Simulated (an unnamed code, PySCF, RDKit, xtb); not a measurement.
# GaSi2HClF: a search for the lowest isomer, part 2 of 2

Task: start from the formula GaSi2HClF, draw up candidate structures, narrow them down in stages, and characterise the one that lies lowest at 298.15 K.

xtb, the unnamed code and PySCF; isolated molecules. The steps go on from the part before.

### Step 11. c712ar at MP2/def2-TZVPP

input.yaml

```yaml
crystal:
  periodic: [false, false, false]
  atoms:
    - symbol: Cl
      position_ang: [-1.657677, -4.030511, -1.496491]
    - symbol: F
      position_ang: [0.397062, -1.039457, 0.676699]
    - symbol: Ga
      position_ang: [-1.049629, -1.994079, -1.849278]
    - symbol: Si
      position_ang: [-0.518157, 0.174015, -2.495338]
    - symbol: Si
      position_ang: [0.353321, 0.154736, -0.459628]
    - symbol: H
      position_ang: [1.060718, 1.294673, 0.196491]
basis:
  gaussian: {orbitals: def2-TZVPP}
correlation: {method: mp2, frozen_orbitals: {Cl: 5, F: 1, Ga: 9, Si: 5, H: 0}}
```

Started as:

```
dft run input.yaml --threads 2 --pin off --max-ram 4350MiB --events-out events.jsonl --progress --plain --runs-dir runs
```

Output, cut to the lines that bear on the results:

```text
Warning: RAYON_NUM_THREADS=2 ignored (pool sized by the plan → 2); use --threads N
Functional definition: HF
  name "HF"
[...]
1355 factors; integrals over basis functions are off by at most 9.5e-4 eV
[...]
mean field -83287.75855016 eV, -3060.7686722479 hartree, gradient 2.8e-6 eV, S^2 0.000000; 0 other end points of the search recorded, 0 dependent functions left out; unrestricted orbitals would lower it
25 core orbitals not correlated: weight in the atoms' cores, before any rotation towards them, 1.000 or more for the frozen orbitals, at most 0.000 for the correlated occupied ones
reference -83287.75855016 eV, -3060.7686722479 hartree; 18, 18 occupied and 176, 176 virtual orbitals, 1355 factors
second order -23.88074566 eV of doubles, -0.00000000 eV of singles
Total energy: -83311.63929582 eV, -3061.6462734641 hartree
```

Wall time 6.9 s (2 threads of Intel Xeon 6975P-C (Granite Rapids), shared host); peak memory 0.59 GiB.

### Step 12. c155ar at CCSD(T)/def2-SVP

input.yaml

```yaml
crystal:
  periodic: [false, false, false]
  atoms:
    - symbol: Cl
      position_ang: [-2.575046, 0.652764, -3.310337]
    - symbol: F
      position_ang: [-3.363077, -0.330307, -0.685071]
    - symbol: Ga
      position_ang: [-1.250498, -0.083272, 1.281172]
    - symbol: Si
      position_ang: [-0.041414, 0.821014, -0.456664]
    - symbol: Si
      position_ang: [-2.007966, 0.339516, -1.347607]
    - symbol: H
      position_ang: [-1.931619, -0.676418, 2.571331]
basis:
  gaussian:
    orbitals: def2-SVP
correlation:
  method: ccsd_t
  frozen_orbitals: {Cl: 5, F: 1, Ga: 9, Si: 5, H: 0}
```

Started as:

```
dft run input.yaml --threads 2 --pin off --max-ram 4350MiB --events-out events.jsonl --progress --plain --runs-dir runs
```

Output, cut to the lines that bear on the results:

```text
Warning: RAYON_NUM_THREADS=2 ignored (pool sized by the plan → 2); use --threads N
[... 2 set-up lines as earlier in the session ...]
[...]
992 factors; integrals over basis functions are off by at most 9.2e-4 eV
[...]
mean field -83267.04941440 eV, -3060.0076255462 hartree, gradient 3.3e-6 eV, S^2 0.000000; 0 other end points of the search recorded, 0 dependent functions left out
25 core orbitals not correlated: weight in the atoms' cores, before any rotation towards them, 1.000 or more for the frozen orbitals, at most 0.000 for the correlated occupied ones
reference -83267.04941440 eV, -3060.0076255462 hartree; 18, 18 occupied and 62, 62 virtual orbitals, 992 factors
second order -19.27295078 eV of doubles, -0.00000000 eV of singles
cycle   1  -19.07995426 eV  change    1.9e-1 eV  update   1.3e-1
[...]
cycle  10  -19.80117046 eV  change    6.3e-6 eV  update   2.7e-5
perturbative correction -0.74306012 eV, -0.0273069558 hartree
Total energy: -83287.59364499 eV, -3060.7626120946 hartree
```

Wall time 6.3 s (2 threads of Intel Xeon 6975P-C (Granite Rapids), shared host).

For c712ar the log finds that unrestricted Hartree-Fock orbitals lie lower, a sign to watch the closed-shell reference there.

### Step 13. Putting it together

Energies in kcal/mol from c712ar; G adds the thermal terms to the CCSD(T)/def2-SVP + MP2/def2-TZVPP - MP2/def2-SVP energy.

| label | SMILES | spin | B3LYP-D3(BJ)/def2-SVP | HF/def2-SVP | MP2/def2-SVP | CCSD(T)/def2-SVP + MP2/def2-TZVPP - MP2/def2-SVP | G | share at equilibrium | T1 |
| --- | --- | --- | --- | --- | --- | --- | --- | --- | --- |
| c712ar | [F][SiH][Si][Ga][Cl] ‡ | singlet | 0.0 | 0.0 | 0.0 | 0.0 | 0.0 | 100.0 % | 0.015 |
| c155ar | F[Si@]1(Cl)[Si][GaH]1 | singlet | 9.2 | 11.5 | 8.4 | 6.1 | 5.7 | < 0.1 % | 0.015 |
| c007ar | F[Si]1=[Si](Cl)[GaH]1 | singlet | 12.1 | 13.8 | 10.7 | 7.9 | 8.0 | < 0.1 % | 0.016 |

‡ marks the bonded skeleton alone, with all bonds drawn single: no Lewis structure was assigned that passes a check against the bond lengths.

Lowest found: c712ar, `[F][SiH][Si][Ga][Cl]` ‡, a singlet of point group Cs. Bond lengths: Cl1–Ga3 2.154 Å, Ga3–Si4 2.324 Å, F2–Si5 1.649 Å, Si4–Si5 2.214 Å, Si5–H6 1.493 Å. Angles: Cl1–Ga3–Si4 172.7°, Ga3–Si4–Si5 80.0°, F2–Si5–Si4 130.6°, F2–Si5–H6 103.7°, Si4–Si5–H6 125.7°.

```xyz
6

Cl   -1.6577   -4.0305   -1.4965
F     0.3971   -1.0395    0.6767
Ga   -1.0496   -1.9941   -1.8493
Si   -0.5182    0.1740   -2.4953
Si    0.3533    0.1547   -0.4596
H     1.0607    1.2947    0.1965
```

‡ marks the bonded skeleton alone, with all bonds drawn single: no Lewis structure was assigned that passes a check against the bond lengths.

### Step 14. Density, orbitals and dipole (PBE0/def2-TZVPD)

input.yaml

```yaml
crystal:
  periodic: [false, false, false]
  atoms:
    - {symbol: Cl, position_ang: [-1.657677, -4.030511, -1.496491]}
    - {symbol: F, position_ang: [0.397062, -1.039457, 0.676699]}
    - {symbol: Ga, position_ang: [-1.049629, -1.994079, -1.849278]}
    - {symbol: Si, position_ang: [-0.518157, 0.174015, -2.495338]}
    - {symbol: Si, position_ang: [0.353321, 0.154736, -0.459628]}
    - {symbol: H, position_ang: [1.060718, 1.294673, 0.196491]}
basis:
  gaussian:
    orbitals: def2-TZVPD
hamiltonian:
  xc: pbe0
output: {forces: true, orbitals: {seedname: orbitals}}
```

Started as:

```
dft run input.yaml --threads 2 --pin off --max-ram 4350MiB --events-out events.jsonl --progress --plain --runs-dir runs
```

Output, cut to the lines that bear on the results:

```text
Warning: RAYON_NUM_THREADS=2 ignored (pool sized by the plan → 2); use --threads N
Functional definition: PBE0
  name "PBE0"
[...]
1572 factors; their error is unknown
[...]
mean field -83372.91125930 eV, -3063.8979765904 hartree, gradient 5.6e-5 eV, S^2 0.000000; 0 other end points of the search recorded, 0 dependent functions left out
[...]
reference -83372.91130545 eV, -3063.8979782863 hartree; 43, 43 occupied and 192, 192 virtual orbitals, 1572 factors
[...]
Atom 1 at     0.397062    -1.039457     0.676699 Å, force     0.028611     0.689333    -0.532405 eV/Å
Atom 2 at    -1.049629    -1.994079    -1.849278 Å, force     0.091228     0.064015     0.153140 eV/Å
Atom 3 at    -0.518157     0.174015    -2.495338 Å, force     0.042051    -0.164037     0.238963 eV/Å
Atom 4 at     0.353321     0.154736    -0.459628 Å, force    -0.217639    -0.850072     0.238955 eV/Å
Atom 5 at     1.060718     1.294673     0.196491 Å, force    -0.053083    -0.111940    -0.029261 eV/Å
Dipole moment:     0.012369     0.160885    -0.110293 e Å
```

It took 9.3 s on 2 threads of Intel Xeon 6975P-C (Granite Rapids), shared host; peak memory 0.91 GiB.

### Step 15. Frequencies after a tight-binding relaxation (GFN2-xTB)

start.xyz

```xyz
6
c712ar
Cl    -1.657677    -4.030511    -1.496491
F      0.397062    -1.039457     0.676699
Ga    -1.049629    -1.994079    -1.849278
Si    -0.518157     0.174015    -2.495338
Si     0.353321     0.154736    -0.459628
H      1.060718     1.294673     0.196491
```

Started as:

```
xtb start.xyz --gfn 2 --ohess tight
```

Output, cut to the lines that bear on the results:

```text
[...]
         ::                     SUMMARY                     ::
         :::::::::::::::::::::::::::::::::::::::::::::::::::::
         :: total energy             -14.541303111096 Eh    ::
         :: gradient norm              0.000173311480 Eh/a0 ::
         :: HOMO-LUMO gap              1.332042329206 eV    ::
         ::.................................................::
         :: SCC energy               -14.570487769721 Eh    ::
         :: -> isotropic ES            0.038802045418 Eh    ::
         :: -> anisotropic ES         -0.017913218087 Eh    ::
         :: -> anisotropic XC         -0.023480342266 Eh    ::
         :: -> dispersion             -0.005639377622 Eh    ::
         :: repulsion energy           0.029184658624 Eh    ::
         :: add. restraining           0.000000000000 Eh    ::
         :: total charge              -0.000000000000 e     ::
         :::::::::::::::::::::::::::::::::::::::::::::::::::::
[...]
          | TOTAL ENERGY              -14.541303110979 Eh   |
          | TOTAL ENTHALPY            -14.520602029721 Eh   |
          | TOTAL FREE ENERGY         -14.563942336144 Eh   |
          | GRADIENT NORM               0.000173283541 Eh/α |
[...]
```

### Step 16. Electronic excitations (TD-PBE0/def2-SVPD)

An in-house driver calls PySCF's response routines at TD-PBE0/def2-SVPD; it has no typed input.

Output:

```text
coarse grid: 34328 points
cycle   1  E = -3063.0952318338  dE = -1.738e-01  |g| = 6.957e-01  |ddm| = 2.990e+00
cycle   2  E = -3062.9579194302  dE =  1.373e-01  |g| = 1.135e+00  |ddm| = 2.040e+00
cycle   3  E = -3063.1782086369  dE = -2.203e-01  |g| = 1.077e-01  |ddm| = 1.194e+00
cycle   4  E = -3063.1804454099  dE = -2.237e-03  |g| = 4.318e-02  |ddm| = 1.936e-01
cycle   5  E = -3063.1809763030  dE = -5.309e-04  |g| = 1.539e-02  |ddm| = 9.423e-02
cycle   6  E = -3063.1810913563  dE = -1.151e-04  |g| = 2.379e-03  |ddm| = 3.554e-02
cycle   7  E = -3063.1810933899  dE = -2.034e-06  |g| = 7.816e-04  |ddm| = 5.046e-03
final grid: 65864 points
cycle   8  E = -3063.1810939930  dE =  1.155e-07  |g| = 9.981e-04  |ddm| = 3.479e-03
cycle   9  E = -3063.1810935832  dE =  4.098e-07  |g| = 1.407e-03  |ddm| = 4.274e-03
cycle  10  E = -3063.1810943831  dE = -7.999e-07  |g| = 2.017e-04  |ddm| = 2.676e-03
cycle  11  E = -3063.1810943962  dE = -1.310e-08  |g| = 2.247e-05  |ddm| = 3.127e-04
cycle  12  E = -3063.1810943963  dE = -1.637e-10  |g| = 4.097e-06  |ddm| = 4.244e-05
converged SCF energy = -3063.1810943963

Static polarisability (au): isotropic 121.200, principal 85.448 114.204 163.947

Singlet excitations
state   eV       nm        f      main configurations
  1   2.9067    426.5   0.00673   H->L+1 0.97
  2   3.0574    405.5   0.00228   H->L+2 0.96
  3   3.4322    361.2   0.09924   H->L 0.89
  4   4.2287    293.2   0.00575   H-1->L 0.77, H->L+4 0.22
  5   4.3210    286.9   0.02032   H->L+3 0.69, H-1->L+1 0.18
  6   4.4175    280.7   0.03961   H->L+4 0.76, H-1->L 0.22
  7   4.6735    265.3   0.02488   H-1->L+2 0.79, H-1->L+1 0.16
  8   4.9299    251.5   0.03403   H-1->L+1 0.41, H-2->L+1 0.27, H->L+3 0.10

Triplet excitations (Tamm-Dancoff, eV): 2.0383 2.5973 2.7186
```

The roots found:

| excited state | energy (eV) | strength |
| --- | --- | --- |
| 1 | 2.907 | 0.0067 |
| 2 | 3.057 | 0.0023 |
| 3 | 3.432 | 0.0992 |
| 4 | 4.229 | 0.0057 |
| 5 | 4.321 | 0.0203 |
| 6 | 4.418 | 0.0396 |
| 7 | 4.673 | 0.0249 |
| 8 | 4.930 | 0.0340 |

### Step 17. NMR shieldings (GIAO PBE0/pcSseg-1)

An in-house driver calls PySCF's response routines at GIAO PBE0/pcSseg-1; it has no typed input.

Output:

```text
coarse grid: 34328 points
cycle   1  E = -3063.4216921352  dE = -1.713e-01  |g| = 1.128e+00  |ddm| = 2.720e+00
cycle   2  E = -3063.2085741473  dE =  2.131e-01  |g| = 1.599e+00  |ddm| = 1.760e+00
cycle   3  E = -3063.5508595228  dE = -3.423e-01  |g| = 1.874e-01  |ddm| = 1.246e+00
cycle   4  E = -3063.5571273293  dE = -6.268e-03  |g| = 8.337e-02  |ddm| = 2.886e-01
cycle   5  E = -3063.5588457242  dE = -1.718e-03  |g| = 2.851e-02  |ddm| = 1.508e-01
cycle   6  E = -3063.5592051033  dE = -3.594e-04  |g| = 4.221e-03  |ddm| = 5.875e-02
cycle   7  E = -3063.5592115547  dE = -6.451e-06  |g| = 1.878e-03  |ddm| = 1.005e-02
final grid: 65864 points
cycle   8  E = -3063.5592386793  dE =  2.096e-06  |g| = 3.070e-03  |ddm| = 7.954e-03
cycle   9  E = -3063.5592323254  dE =  6.354e-06  |g| = 5.322e-03  |ddm| = 1.337e-02
cycle  10  E = -3063.5592421907  dE = -9.865e-06  |g| = 4.450e-04  |ddm| = 8.299e-03
cycle  11  E = -3063.5592422326  dE = -4.191e-08  |g| = 1.961e-05  |ddm| = 4.073e-04
cycle  12  E = -3063.5592422328  dE = -1.137e-10  |g| = 5.226e-06  |ddm| = 3.632e-05
converged SCF energy = -3063.5592422328

GIAO shielding tensors (ppm)
atom      isotropic    diamagn.    paramagn.     s11        s22        s33       span
  0 Cl     632.281    1148.960    -516.679    373.244    428.564   1095.034    721.789
  1 F      238.783     473.369    -234.586    106.953    259.246    350.150    243.197
  2 Ga    1448.000    2640.203   -1192.203   1031.838   1064.300   2247.863   1216.025
  3 Si     532.049     877.992    -345.944    304.132    638.470    653.545    349.413
  4 Si     123.691     877.832    -754.140   -260.515    188.021    443.568    704.083
  5 H       23.435      27.926      -4.491     19.073     19.651     31.583     12.510
```

Isotropic shieldings (absolute, not shifts):

| atoms | shielding (ppm) |
| --- | --- |
| Cl1 | 632.3 |
| F2 | 238.8 |
| Ga3 | 1448.0 |
| Si4 | 532.0 |
| Si5 | 123.7 |
| H6 | 23.44 |

### Step 18. The cation at the same geometry (PBE0/def2-TZVPD)

input.yaml: that of step 14 with these lines changed.

```diff
@@ -12,4 +12,7 @@
     orbitals: def2-TZVPD
+total_charge: 1
+magnetization:
+  spin_polarized: true
+  initial_magnetization: 1
 hamiltonian:
   xc: pbe0
-output: {forces: true, orbitals: {seedname: orbitals}}
```

Started as:

```
dft run input.yaml --threads 2 --pin off --max-ram 4350MiB --events-out events.jsonl --progress --plain --runs-dir runs
```

Output, cut to the lines that bear on the results:

```text
Warning: RAYON_NUM_THREADS=2 ignored (pool sized by the plan → 2); use --threads N
[... 2 set-up lines as earlier in the session ...]
[...]
1572 factors; their error is unknown
[...]
mean field -83364.97196052 eV, -3063.6062127416 hartree, gradient 3.5e-5 eV, S^2 0.755469; 2 other end points of the search recorded, 0 dependent functions left out
reference -83364.97200794 eV, -3063.6062144842 hartree; 43, 42 occupied and 192, 193 virtual orbitals, 1572 factors
Total energy: -83364.97200794 eV, -3063.6062144842 hartree
```

Wall time 14 s (2 threads of Intel Xeon 6975P-C (Granite Rapids), shared host); peak memory 1.2 GiB.

Difference from the parent: 7.94 eV.

### Step 19. The anion at the same geometry (PBE0/def2-TZVPD)

input.yaml: that of step 18 with these lines changed.

```diff
@@ -10,9 +10,6 @@
 basis:
-  gaussian:
-    orbitals: def2-TZVPD
-total_charge: 1
-magnetization:
-  spin_polarized: true
-  initial_magnetization: 1
-hamiltonian:
-  xc: pbe0
+  gaussian: {orbitals: def2-TZVPD}
+magnetization: {spin_polarized: true, initial_magnetization: 1}
+hamiltonian: {xc: {name: PBE0}}
+total_charge: -1
+scf: {lower_state_search: off}
```

Started as:

```
dft run input.yaml --threads 2 --pin off --max-ram 4350MiB --events-out events.jsonl --progress --plain --runs-dir runs
```

Output, cut to the lines that bear on the results:

```text
Warning: RAYON_NUM_THREADS=2 ignored (pool sized by the plan → 2); use --threads N
[... 2 set-up lines as earlier in the session ...]
[...]
1572 factors; their error is unknown
[...]
mean field -83373.64444541 eV, -3063.9249206830 hartree, gradient 1.8e-6 eV, S^2 0.785601; 0 other end points of the search recorded, 0 dependent functions left out
reference -83373.64448956 eV, -3063.9249223055 hartree; 44, 43 occupied and 191, 192 virtual orbitals, 1572 factors
Total energy: -83373.64448956 eV, -3063.9249223055 hartree
Checks for a lower state left out: stability, starts, cluster_reference, orbital_swaps, neighbouring_geometries, increment
```

Run time: 13 s. Hardware: 2 threads of Intel Xeon 6975P-C (Granite Rapids), shared host; peak memory 1 GiB.

Parent less the species with the added electron: 0.73 eV.

### Step 20. The triplet at the same geometry (PBE0/def2-TZVPD)

input.yaml: that of step 19 with these lines changed.

```diff
@@ -11,5 +11,3 @@
   gaussian: {orbitals: def2-TZVPD}
-magnetization: {spin_polarized: true, initial_magnetization: 1}
-hamiltonian: {xc: {name: PBE0}}
-total_charge: -1
-scf: {lower_state_search: off}
+magnetization: {spin_polarized: true, initial_magnetization: 2}
+hamiltonian: {xc: pbe0}
```

Started as:

```
dft run input.yaml --threads 2 --pin off --max-ram 4350MiB --events-out events.jsonl --progress --plain --runs-dir runs
```

Output, cut to the lines that bear on the results:

```text
Warning: RAYON_NUM_THREADS=2 ignored (pool sized by the plan → 2); use --threads N
[... 2 set-up lines as earlier in the session ...]
[...]
1572 factors; their error is unknown
[...]
mean field -83370.91004014 eV, -3063.8244331428 hartree, gradient 2.9e-5 eV, S^2 2.014117; 7 other end points of the search recorded, 0 dependent functions left out
reference -83370.91008757 eV, -3063.8244348856 hartree; 44, 42 occupied and 191, 193 virtual orbitals, 1572 factors
Total energy: -83370.91008757 eV, -3063.8244348856 hartree
```

It took 33 s on 2 threads of Intel Xeon 6975P-C (Granite Rapids), shared host; peak memory 1.2 GiB.

It lies 2.00 eV above the singlet.

### Step 21. Summary of results

The summary covers parts 1 to 2.

```
                                                        quantity                                                                                value
                                          lowest structure found                                                  [F][SiH][Si][Ga][Cl] ‡, singlet, Cs
                                                   next finalist                             F[Si@]1(Cl)[Si][GaH]1, singlet, 5.7 kcal/mol higher in G
                       share at equilibrium, among the finalists                                                                              100.0 %
                                                          funnel  87 starts, 71 minima at GFN2-xTB, 20 screening runs, 4 rescued, 4 relaxed, 3 ranked
harmonic wavenumbers, lowest and highest (B3LYP-D3(BJ)/def2-SVP)                                                                     49 and 2208 cm⁻¹
                             rotational constants, same geometry                                                         0.1008, 0.0338, 0.02531 cm⁻¹
                                 dipole moment (PBE0/def2-TZVPD)                                                                               0.94 D
                                   HOMO energy (PBE0/def2-TZVPD)                                                                             -6.25 eV
                                   LUMO energy (PBE0/def2-TZVPD)                                                                             -2.20 eV
                                 HOMO–LUMO gap (PBE0/def2-TZVPD)                                                                              4.05 eV
                           lowest excitation (TD-PBE0/def2-SVPD)                                                                  2.91 eV (f = 0.007)
                    strongest of the states computed, same level                                                                  3.43 eV (f = 0.099)
             lowest triplet excitation, same level, Tamm-Dancoff                                                                              2.04 eV
                                      vertical ionisation energy                                                                              7.94 eV
                                      vertical electron affinity                                                                              0.73 eV
                                   vertical triplet less singlet                                                                             +2.00 eV
```

What this shows: The search ends on `[F][SiH][Si][Ga][Cl]` ‡. Among the finalists first place is clear (5.7 kcal/mol); structures outside the list aren't covered. B3LYP-D3(BJ)/def2-SVP, HF/def2-SVP and MP2/def2-SVP already put its bonding pattern lowest among the structures in one piece. 44 minima inside the window were never screened. Lowest found is not proven lowest: the search is finite, and each finalist counts with one conformer. Patterns outside the rules of the enumeration were met only by chance.

‡ marks the bonded skeleton alone, with all bonds drawn single: no Lewis structure was assigned that passes a check against the bond lengths.
